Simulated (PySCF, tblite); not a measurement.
**C₂H₉AsGeP−: geometry, infrared bands and NMR shifts**

Aim: predict the infrared bands and NMR shifts of C₂H₉AsGeP− (`C[As](C)[P-][GeH3]`).

The runs use tblite 0.8.0 and PySCF 2.14.0, with density-fitted response routines of our own; the level of theory stands in each step. All values are computed, except where a source is named. Atoms are numbered from 0 throughout.

## (1) The molecule as given

14 atoms, charge -1, multiplicity 1; geometry from: force field or distance geometry start.

Bonds of the start (Å): C0–As1 1.97, As1–C2 1.99, As1–P3 2.27, P3–Ge4 2.24, C0–H5 1.12, C0–H6 1.10, C0–H7 1.10, C2–H8 1.11, C2–H9 1.12, C2–H10 1.10, Ge4–H11 1.55, Ge4–H12 1.55, Ge4–H13 1.56.

## (2) Relaxing the molecule with GFN2-xTB

What the job is given:

```
{"job": {"kind": "relax", "xc": "GFN2-xTB", "basis": "xTB"}, "charge": -1, "multiplicity": 1}
C     -2.078000    -0.423700    -1.398700
As    -0.705200     0.854800    -0.810200
C     -0.899300     0.375900     1.108400
P      0.977800    -0.636000    -1.125500
Ge     2.832800     0.098200    -0.098900
H     -3.091400    -0.031700    -1.119000
H     -1.936400    -1.411800    -0.931500
H     -2.028600    -0.522800    -2.496500
H     -0.890100    -0.724800     1.242800
H     -1.876500     0.781000     1.482900
H     -0.080400     0.827200     1.684600
H      3.984300    -0.911900    -0.335200
H      2.563600     0.246500     1.423900
H      3.226900     1.478700    -0.698900
```

On the command line:

```
OMP_NUM_THREADS=1 python probes_run.py task.json out
```

This one command runs all jobs of the session in turn.

The program printed:

```text
step      E/eV     max force
  0    -431.86449    1.476
  1    -431.96453    1.090
  2    -432.10332    0.997
  3    -432.16340    0.917
  4    -432.25891    0.602
  5    -432.27876    0.450
  6    -432.29170    0.229
  7    -432.29629    0.181
  8    -432.29997    0.152
  9    -432.30294    0.183
 10    -432.30566    0.160
 11    -432.30795    0.126
 12    -432.31020    0.128
 13    -432.31268    0.178
 14    -432.31530    0.167
 15    -432.31727    0.115
 16    -432.31838    0.090
 17    -432.31914    0.074
 18    -432.31996    0.076
 19    -432.32095    0.108
 20    -432.32191    0.100
 21    -432.32254    0.063
 22    -432.32293    0.058
 23    -432.32335    0.077
 24    -432.32395    0.116
 25    -432.32477    0.127
 26    -432.32562    0.088
 27    -432.32621    0.058
 28    -432.32665    0.068
 29    -432.32716    0.076
 30    -432.32775    0.083
 31    -432.32836    0.066
 32    -432.32893    0.063
 33    -432.32950    0.080
 34    -432.33015    0.090
 35    -432.33096    0.116
 36    -432.33180    0.118
 37    -432.33248    0.097
 38    -432.33299    0.067
 39    -432.33342    0.066
 40    -432.33386    0.056
 41    -432.33441    0.093
 42    -432.33504    0.105
 43    -432.33551    0.073
 44    -432.33574    0.029
 45    -432.33583    0.025
 46    -432.33590    0.025
 47    -432.33599    0.032
 48    -432.33610    0.030
 49    -432.33622    0.036
 50    -432.33640    0.044
 51    -432.33668    0.060
 52    -432.33713    0.072
 53    -432.33775    0.079
 54    -432.33843    0.074
 55    -432.33901    0.067
 56    -432.33953    0.060
 57    -432.34008    0.060
 58    -432.34069    0.073
 59    -432.34138    0.082
 60    -432.34204    0.076
 61    -432.34249    0.047
 62    -432.34272    0.037
 63    -432.34285    0.034
 64    -432.34297    0.049
 65    -432.34310    0.046
 66    -432.34331    0.028
 67    -432.34340    0.031
 68    -432.34360    0.040
 69    -432.34390    0.062
 70    -432.34448    0.082
 71    -432.34520    0.081
 72    -432.34587    0.052
 73    -432.34623    0.041
 74    -432.34641    0.031
 75    -432.34655    0.026
 76    -432.34665    0.023
 77    -432.34671    0.020
 78    -432.34675    0.018
 79    -432.34680    0.016
 80    -432.34684    0.018
 81    -432.34687    0.014
 82    -432.34689    0.012
 83    -432.34691    0.009
```

The steps of the relaxation: (not every step is listed)

```tsv
step	energy from step 0 (eV)	largest force (eV/Å)
0	0.0000	1.4759
1	-0.1000	1.0895
2	-0.2388	0.9974
3	-0.2989	0.9167
4	-0.3944	0.6020
5	-0.4143	0.4502
6	-0.4272	0.2292
7	-0.4318	0.1813
8	-0.4355	0.1516
15	-0.4528	0.1151
22	-0.4584	0.0578
29	-0.4627	0.0764
36	-0.4673	0.1182
43	-0.4710	0.0727
50	-0.4719	0.0440
57	-0.4756	0.0598
64	-0.4785	0.0489
71	-0.4807	0.0812
78	-0.4823	0.0177
79	-0.4823	0.0157
80	-0.4823	0.0181
81	-0.4824	0.0139
82	-0.4824	0.0117
83	-0.4824	0.0087
```

Distances of close pairs at the start and the end, largest changes first:

```tsv
bond	before (Å)	after (Å)	change (Å)
C2–H9	1.122	1.094	-0.029
C0–H5	1.122	1.094	-0.028
C2–H8	1.109	1.090	-0.019
C0–As1	1.966	1.983	+0.017
Ge4–H11	1.550	1.537	-0.013
C0–H6	1.102	1.090	-0.013
C0–H7	1.103	1.091	-0.012
Ge4–H13	1.556	1.545	-0.011
```

The final coordinates are the input of the step that follows.

## (3) Harmonic vibrations with GFN2-xTB

What the job is given:

```
{"job": {"kind": "ir", "xc": "GFN2-xTB", "basis": "xTB"}, "charge": -1, "multiplicity": 1}
C     -1.999909    -0.340558    -1.451747
As    -0.475506     0.604568    -0.605026
C     -1.115679     0.296465     1.259068
P      1.005867    -1.099353    -0.817671
Ge     2.810853     0.099705    -0.248092
H     -2.947021     0.143861    -1.198237
H     -2.033644    -1.376900    -1.117262
H     -1.893037    -0.339302    -2.537733
H     -1.305057    -0.763953     1.425050
H     -2.033276     0.857894     1.455723
H     -0.353117     0.622909     1.967715
H      4.112114    -0.681773    -0.490195
H      3.069246     0.536277     1.220193
H      3.157488     1.439686    -0.933734
```

The program printed:

```text
mode    cm-1     km/mol
  1      25.8      2.21
  2      59.8      0.16
  3      80.5      0.55
  4     129.2      0.62
  5     157.6      0.93
  6     166.3      1.13
  7     177.3      1.79
  8     221.2      2.04
  9     351.3      2.93
 10     395.1     19.22
 11     398.0     69.42
 12     445.9    127.56
 13     521.0     79.10
 14     545.9     70.24
 15     733.3      2.86
 16     772.4     11.59
 17     788.3    186.57
 18     826.1     18.38
 19     833.2   1071.43
 20     864.8    403.76
 21     896.3    194.17
 22    1286.4      2.79
 23    1299.0      7.46
 24    1469.8      1.00
 25    1476.2      0.66
 26    1477.8      0.19
 27    1485.0      0.58
 28    1552.1    690.52
 29    1631.3    844.82
 30    1727.1    784.24
 31    2920.7      2.46
 32    2927.9    245.07
 33    2959.1     68.53
 34    2966.7     51.21
 35    2968.9     24.18
 36    2973.0     36.17
```

The strongest bands and the atoms that carry them (share of the mass-weighted mode):

```tsv
cm⁻¹	km/mol	atoms
788	186.6	H5 29 %, H6 26 %, C0 12 %
833	1071.4	H11 42 %, H13 32 %
865	403.8	H11 45 %, H12 34 %, H13 19 %
896	194.2	H12 48 %, H13 36 %, H11 15 %
1552	690.5	H12 69 %, H13 19 %, H11 11 %
1631	844.8	H13 65 %, H12 27 %
1727	784.2	H11 81 %, H13 15 %
2928	245.1	H5 54 %, H9 38 %
```

## (4) NMR shieldings: PBE0/pcSseg-1

Same as in step 3 but for these lines:

```diff
@@ -1,2 +1,2 @@
-{"job": {"kind": "ir", "xc": "GFN2-xTB", "basis": "xTB"}, "charge": -1, "multiplicity": 1}
+{"job": {"kind": "nmr", "xc": "PBE0", "basis": "pcSseg-1"}, "charge": -1, "multiplicity": 1}
 C     -1.999909    -0.340558    -1.451747
```

Method: GIAO PBE0/pcSseg-1 NMR shielding, non-relativistic, gas phase.

The program printed:

```text
coarse grid: 53768 points
cycle   1  E = -4734.5454256815  dE = -1.409e+00  |g| = 1.147e+00  |ddm| = 3.614e+00
cycle   2  E = -4734.4868451528  dE =  5.858e-02  |g| = 1.108e+00  |ddm| = 1.886e+00
cycle   3  E = -4734.6520613072  dE = -1.652e-01  |g| = 2.028e-01  |ddm| = 1.380e+00
cycle   4  E = -4734.6628987771  dE = -1.084e-02  |g| = 5.708e-02  |ddm| = 4.114e-01
cycle   5  E = -4734.6640329888  dE = -1.134e-03  |g| = 1.384e-02  |ddm| = 1.210e-01
cycle   6  E = -4734.6640885136  dE = -5.552e-05  |g| = 3.799e-03  |ddm| = 2.288e-02
cycle   7  E = -4734.6640925552  dE = -4.042e-06  |g| = 4.920e-04  |ddm| = 5.569e-03
final grid: 108808 points
cycle   8  E = -4734.6640887319  dE = -5.407e-08  |g| = 4.704e-04  |ddm| = 2.089e-03
cycle   9  E = -4734.6640886982  dE =  3.371e-08  |g| = 5.990e-04  |ddm| = 1.349e-03
cycle  10  E = -4734.6640887930  dE = -9.479e-08  |g| = 6.978e-05  |ddm| = 8.126e-04
cycle  11  E = -4734.6640887945  dE = -1.524e-09  |g| = 1.264e-05  |ddm| = 1.367e-04
cycle  12  E = -4734.6640887945  dE = -1.546e-11  |g| = 3.402e-06  |ddm| = 2.226e-05
converged SCF energy = -4734.6640887945

GIAO shielding tensors (ppm)
atom      isotropic    diamagn.    paramagn.     s11        s22        s33       span
  0 C      165.651     248.677     -83.026    150.506    156.863    189.585     39.080
  1 As    1389.749    2875.170   -1485.421   1098.114   1513.105   1558.029    459.915
  2 C      160.580     249.635     -89.054    135.970    157.044    188.728     52.758
  3 P      560.220     968.332    -408.111    400.004    531.500    749.157    349.153
  4 Ge    1586.210    2754.822   -1168.612   1398.500   1546.268   1813.863    415.363
  5 H       31.105      30.585       0.520     25.630     27.731     39.954     14.324
  6 H       30.895      31.103      -0.208     26.529     29.521     36.636     10.106
  7 H       30.955      30.271       0.683     26.261     27.791     38.812     12.550
  8 H       31.460      31.559      -0.099     28.706     28.979     36.695      7.989
  9 H       30.836      31.380      -0.544     25.055     27.286     40.166     15.111
 10 H       30.798      31.565      -0.767     25.859     29.199     37.336     11.477
 11 H       27.999      29.364      -1.364     21.400     22.252     40.345     18.945
 12 H       27.512      29.547      -2.035     20.219     22.694     39.625     19.406
 13 H       27.540      29.402      -1.862     21.029     22.377     39.216     18.187
```

It took 93 s on 1 thread, shared host.

The references, computed at this level on geometries of the same kind, shield at (ppm): 1H TMS 31.72, 13C TMS 186.9, 31P H3PO4 318.4, 73Ge GeMe4 1331, 75As AsH3 1989. Their shielding less the atom's gives the shift. The references are single molecules in the gas phase, so shifts against H2O, NH3, PH3, H3PO4 or CFCl3 are not on the usual liquid scales and can be off by tens of ppm. Shifts against hydride references such as AlH4− lie on their own scale. Atoms listed in one row are averaged.

```tsv
atoms	environment	σ (ppm)	δ (ppm)
C0, C2	methyl carbon bonded to As	163.1	23.8
H11, H12, H13	hydrogen on a germanium bonded to P	27.68	4.03
H5, H6, H7, H8, H9, H10	hydrogen on a methyl carbon bonded to As	31.01	0.71
As1	arsenic bonded to 2 C, P	1390	599
P3	phosphorus bonded to As, Ge	560.2	-241.8
Ge4	germanium bonded to P, 3 H	1586	-255
```

The run also stored atomic charges by several schemes (e):

```tsv
atoms	Mulliken	IAO	Hirshfeld	ESP fit
C0, C2	-0.40	-0.62	-0.21	-0.41
As1	-0.15	0.32	0.06	-0.09
P3	-0.36	-0.65	-0.42	-0.57
Ge4	0.03	0.23	0.09	0.21
```

Mayer bond orders: C0–As1 0.98, As1–C2 0.93, As1–P3 1.11, P3–Ge4 1.19.

## (5) Outcome

| quantity | value |
| --- | --- |
| strongest single infrared mode (GFN2-xTB) | 833 cm⁻¹, 1071 km/mol |
| zero-point energy (GFN2-xTB) | 57.9 kcal/mol |
| 13C shifts against TMS (PBE0/pcSseg-1, means over atoms taken as alike) | 23.8 ppm |
| 1H shifts against TMS (PBE0/pcSseg-1, means over atoms taken as alike) | 4.03, 0.71 ppm |
| 75As shifts against AsH3 (PBE0/pcSseg-1) | 599 ppm |
| 31P shifts against H3PO4 (PBE0/pcSseg-1) | -241.8 ppm |
| 73Ge shifts against GeMe4 (PBE0/pcSseg-1) | -255 ppm |

The optimisation took 83 steps and gained 0.482 eV; among the close pairs (by a distance rule), C2–H9 changed most, from 1.122 to 1.094 Å. All 36 modes are real, so the xTB geometry is a minimum. The strongest single mode, at 833 cm⁻¹, moves mainly H11 and H13. Unscaled tight-binding wavenumbers are off by several per cent, some by more. Its intensities can rank the bands wrongly. At PBE0/pcSseg-1: Shielding is most anisotropic at As1 (span 460 ppm, paramagnetic term -1485 ppm). Spin-orbit coupling is left out, which matters for shieldings and couplings at and beside the heavy atoms.
